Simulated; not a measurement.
# CmC: the cost of one run

Computed with an electronic-structure code (DFT PBE, scalar-relativistic, plane waves, PAW, unless a step's input says otherwise).

2 further runs of the same task are left out: 2 that didn't finish.

## (1) The starting structure

The structure is cubic, space group Fm-3m (No. 225). The conventional cell has a = 5.472 Å, b = 5.472 Å, c = 5.472 Å, α = 90.00°, β = 90.00°, γ = 90.00°. Cm (site symmetry m-3m) is surrounded by 6 C at 2.74 Å. C (site symmetry m-3m) has 6 Cm at 2.74 Å as nearest neighbours.

Coordinates:

```
CELL_PARAMETERS angstrom
0.00000 2.73613 2.73613
2.73613 0.00000 2.73613
2.73613 2.73613 0.00000
ATOMIC_POSITIONS crystal
Cm 0.50000 0.50000 0.50000
C 0.00000 0.00000 0.00000
```

The moments start at Cm 6.00 μB.

## (2) The first run (PBE, 6×6×6 mesh)

The input, input.yaml:

```yaml
crystal:
  lattice:
    - [0.0, 2.7361325015, 2.7361325015]
    - [2.7361325015, 0.0, 2.7361325015]
    - [2.7361325015, 2.7361325015, 0.0]
  atoms:
    - { symbol: Cm, position: [0.5, 0.5, 0.5], spin: 6.0 }
    - { symbol: C, position: [0.0, 0.0, 0.0] }
basis:
  ecutwfc: 420
  ecutrho_ratio: 4
kpoints:
  mp_grid: { grid: [6, 6, 6] }
hamiltonian:
  xc: pbe
scf:
  occupations: { method: gaussian, width: 0.05 }
output:
  forces: true
  stress: true
  eigenvalues: true
  populations: true
magnetization:
  spin_polarized: true
```

On the command line:

```sh
$ dft run input.yaml --threads 2 --pin off --max-ram 3072MiB --backend cpu --events-out ev --progress --plain --runs-dir out
```

What time and memory should one allow on 2 threads of Arm Neoverse V1, shared host?

About 1.9 s, with a peak of 0.33 GiB.
